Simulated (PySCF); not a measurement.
# CClF₃O₂S: vibronic structure

Wanted: vibronic structure for CClF₃O₂S (`O=S(=O)(Cl)C(F)(F)F`).

Computed with PySCF 2.14.0 and routines of our own; the level stands in each step. Atoms count from 0.

## 1. The system as given

8 atoms, charge 0, multiplicity 1; geometry from: GFN2-xTB.

## 2. Vibronic structure: TDA B3LYP/def2-SVP

What the job is given:

```
{"job": {"kind": "vib", "xc": "B3LYP", "basis": "def2-SVP", "tda": true}, "charge": 0, "multiplicity": 1}
O      1.442363    -0.251621     1.303390
S      0.943499    -0.126371    -0.016946
O      1.298319    -1.063193    -1.019095
Cl     1.315630     1.726529    -0.687863
C     -0.927309    -0.072366     0.080300
F     -1.340729    -1.247208     0.512624
F     -1.298078     0.874422     0.919761
F     -1.424638     0.169220    -1.116736
```

Level: TDA B3LYP/def2-SVP vertical-gradient vibronic structure (displaced harmonic oscillators, Condon), gas phase.

Command:

```
$ OMP_NUM_THREADS=1 python excited_run.py task.json out
```

This one command runs all jobs of the session in turn.

The log of the run:

```text
final grid: 44072 points
cycle   1  E = -1345.2779397491  dE =  2.296e+00  |g| = 1.583e+00  |ddm| = 3.597e+00
cycle   2  E = -1343.1807599463  dE =  2.097e+00  |g| = 3.689e+00  |ddm| = 4.263e+00
cycle   3  E = -1345.7312768506  dE = -2.551e+00  |g| = 3.030e-01  |ddm| = 3.308e+00
cycle   4  E = -1345.7407040728  dE = -9.427e-03  |g| = 2.302e-01  |ddm| = 5.522e-01
cycle   5  E = -1345.7510903058  dE = -1.039e-02  |g| = 3.025e-02  |ddm| = 2.210e-01
cycle   6  E = -1345.7512801397  dE = -1.898e-04  |g| = 7.638e-03  |ddm| = 3.412e-02
cycle   7  E = -1345.7512910729  dE = -1.093e-05  |g| = 2.268e-03  |ddm| = 8.533e-03
cycle   8  E = -1345.7512921308  dE = -1.058e-06  |g| = 5.973e-04  |ddm| = 2.575e-03
cycle   9  E = -1345.7512921851  dE = -5.424e-08  |g| = 2.161e-04  |ddm| = 6.203e-04
cycle  10  E = -1345.7512921939  dE = -8.849e-09  |g| = 5.726e-05  |ddm| = 2.383e-04
cycle  11  E = -1345.7512921943  dE = -4.138e-10  |g| = 3.692e-05  |ddm| = 7.413e-05
cycle  12  E = -1345.7512921946  dE = -2.517e-10  |g| = 1.161e-05  |ddm| = 3.941e-05
converged SCF energy = -1345.7512921946

Singlet excitations (eV, f): 6.057 (0.0025)  6.839 (0.0677)  6.864 (0.0017)  6.919 (0.0027)  7.709 (0.0036)  8.206 (0.1312)

State S1  6.0566 eV  f = 0.00247  H->L 0.95
  relaxed dipole 0.775 D, largest gradient of the excitation energy 0.1278 Eh/bohr
  mode    cm-1        S   lambda/meV  Raman
    8    336.3   46.1691    1924.8   1.000
    4    212.3   15.6092     410.8   0.135
   17   1175.0    0.9325     135.8   0.247
   12    534.4    2.0222     134.0   0.111
    9    463.4    1.3595      78.1   0.056
   15   1152.6    0.4316      61.7   0.110
   11    491.9    0.8298      50.6   0.038
    2     93.8    3.5406      41.2   0.006
   14   1059.8    0.1708      22.4   0.037
    6    289.2    0.0149       0.5   0.000
  reorganisation energy 2.8602 eV, total S 71.083, 0-0 3.1964 eV

State S2  6.8389 eV  f = 0.06766  H-1->L 0.82, H-4->L 0.13
  relaxed dipole 2.120 D, largest gradient of the excitation energy 0.1083 Eh/bohr
  mode    cm-1        S   lambda/meV  Raman
    8    336.3   38.4588    1603.4   1.000
    4    212.3   16.1358     424.7   0.167
   14   1059.8    1.1168     146.8   0.288
    6    289.2    4.0859     146.5   0.079
    9    463.4    1.8353     105.5   0.091
   17   1175.0    0.6245      91.0   0.198
   15   1152.6    0.4427      63.3   0.135
    2     93.8    5.2808      61.4   0.011
   11    491.9    0.9390      57.3   0.052
   13    682.6    0.6336      53.6   0.068
   12    534.4    0.2622      17.4   0.017
  reorganisation energy 2.7707 eV, total S 69.817, 0-0 4.0682 eV

State S6  8.2065 eV  f = 0.13118  H-4->L 0.67, H-1->L 0.09
  relaxed dipole 0.726 D, largest gradient of the excitation energy 0.0892 Eh/bohr
  mode    cm-1        S   lambda/meV  Raman
    8    336.3   19.6216     818.0   1.000
    4    212.3   18.6203     490.1   0.378
   17   1175.0    1.5840     230.8   0.986
   12    534.4    1.3264      87.9   0.171
   15   1152.6    0.5771      82.5   0.346
    9    463.4    1.1500      66.1   0.111
    2     93.8    5.1499      59.9   0.020
   14   1059.8    0.3487      45.8   0.177
   13    682.6    0.1000       8.5   0.021
   11    491.9    0.0396       2.4   0.004
    6    289.2    0.0100       0.4   0.000
  reorganisation energy 1.8923 eV, total S 48.528, 0-0 6.3142 eV

State T1  5.3639 eV  f = 0.00000  H->L 0.96
  relaxed dipole 1.427 D, largest gradient of the excitation energy 0.1392 Eh/bohr
  mode    cm-1        S   lambda/meV  Raman
    8    336.3   43.0682    1795.5   1.000
    4    212.3   18.2929     481.5   0.169
   12    534.4    5.4225     359.3   0.318
    9    463.4    1.8815     108.1   0.083
   17   1175.0    0.5691      82.9   0.161
   15   1152.6    0.3715      53.1   0.101
    2     93.8    3.3340      38.8   0.006
   11    491.9    0.3816      23.3   0.019
    6    289.2    0.1519       5.4   0.003
   14   1059.8    0.0328       4.3   0.008
   13    682.6    0.0504       4.3   0.005
  reorganisation energy 2.9565 eV, total S 73.558, 0-0 2.4074 eV
```

Wall time 23 s (1 thread of Arm Neoverse V1, shared host); peak memory 0.66 GiB.

The fields below are evaluated on a grid from the run's orbitals.

Frontier orbitals at B3LYP/def2-SVP, with the share of their density that lies nearest to each atom:

```
orbital  energy (eV)                           lies on
   HOMO        -9.29  Cl3 41 %; O0, O2 about 29 % each
   LUMO        -1.97         Cl3 39 %; S1 31 %; C4 9 %
```

ELF in a plane through or near 4 of the atoms.

Values, 10 rows by 14 columns:
```
0.00 0.00 0.00 0.00 0.00 0.00 0.00 0.00 0.00 0.00 0.00 0.00 0.00 0.00
0.00 0.00 0.01 0.10 0.19 0.23 0.12 0.00 0.00 0.00 0.00 0.00 0.00 0.00
0.00 0.03 0.37 0.70 0.80 0.86 0.74 0.11 0.00 0.00 0.00 0.00 0.00 0.00
0.00 0.18 0.70 0.84 0.50 0.34 0.79 0.02 0.02 0.02 0.01 0.00 0.00 0.00
0.00 0.03 0.38 0.66 0.72 0.79 0.42 0.29 0.33 0.28 0.06 0.01 0.00 0.00
0.00 0.00 0.01 0.16 0.43 0.80 0.23 0.91 0.30 0.62 0.32 0.14 0.00 0.00
0.00 0.00 0.00 0.05 0.21 0.42 0.45 0.05 0.66 0.55 0.84 0.59 0.01 0.00
0.00 0.00 0.00 0.00 0.01 0.03 0.03 0.01 0.45 0.61 0.39 0.11 0.00 0.00
0.00 0.00 0.00 0.00 0.00 0.00 0.00 0.00 0.00 0.00 0.00 0.00 0.00 0.00
0.00 0.00 0.00 0.00 0.00 0.00 0.00 0.00 0.00 0.00 0.00 0.00 0.00 0.00
```
The map spans 8.4 Å across and 8.5 Å up, centred on the molecule. Atoms in the plane (x, y in Å): S1 (-0.9, -0.3), Cl3 (-1.6, 1.6), C4 (0.9, 0.0), F5 (1.5, -1.1).

On the surface of density 0.002 e/bohr³ the electrostatic potential runs from -0.99 V near O2 to 1.31 V near F5.

## 3. Results

| quantity | value |
| --- | --- |
| S1: vertical, reorganisation, 0-0, total S (step 2, TDA B3LYP/def2-SVP, modes from GFN2-xTB) | 6.06, 2.86, 3.20 eV; 71.1 |
| S2: vertical, reorganisation, 0-0, total S (step 2, TDA B3LYP/def2-SVP, modes from GFN2-xTB) | 6.84, 2.77, 4.07 eV; 69.8 |
| S6: vertical, reorganisation, 0-0, total S (step 2, TDA B3LYP/def2-SVP, modes from GFN2-xTB) | 8.21, 1.89, 6.31 eV; 48.5 |
| surface potential, least and greatest | -0.99 V and 1.31 V |

What this shows: Some states lie very close; unless symmetry makes them partners, their order is unsure. In step 2 the harmonic model is doubtful. Where the total S runs above about 15, the geometry moves far on excitation and the harmonic model is stretched, so its 0-0 value is in doubt. The vibronic model keeps the ground-state modes (from xTB) and shifts them along the gradient alone, so it can miss much of the relaxation that a full optimisation finds. By nearest atom (B3LYP/def2-SVP), the HOMO sits on Cl3 41 %; O0, O2 about 29 % each and the LUMO on Cl3 39 %; S1 31 %.
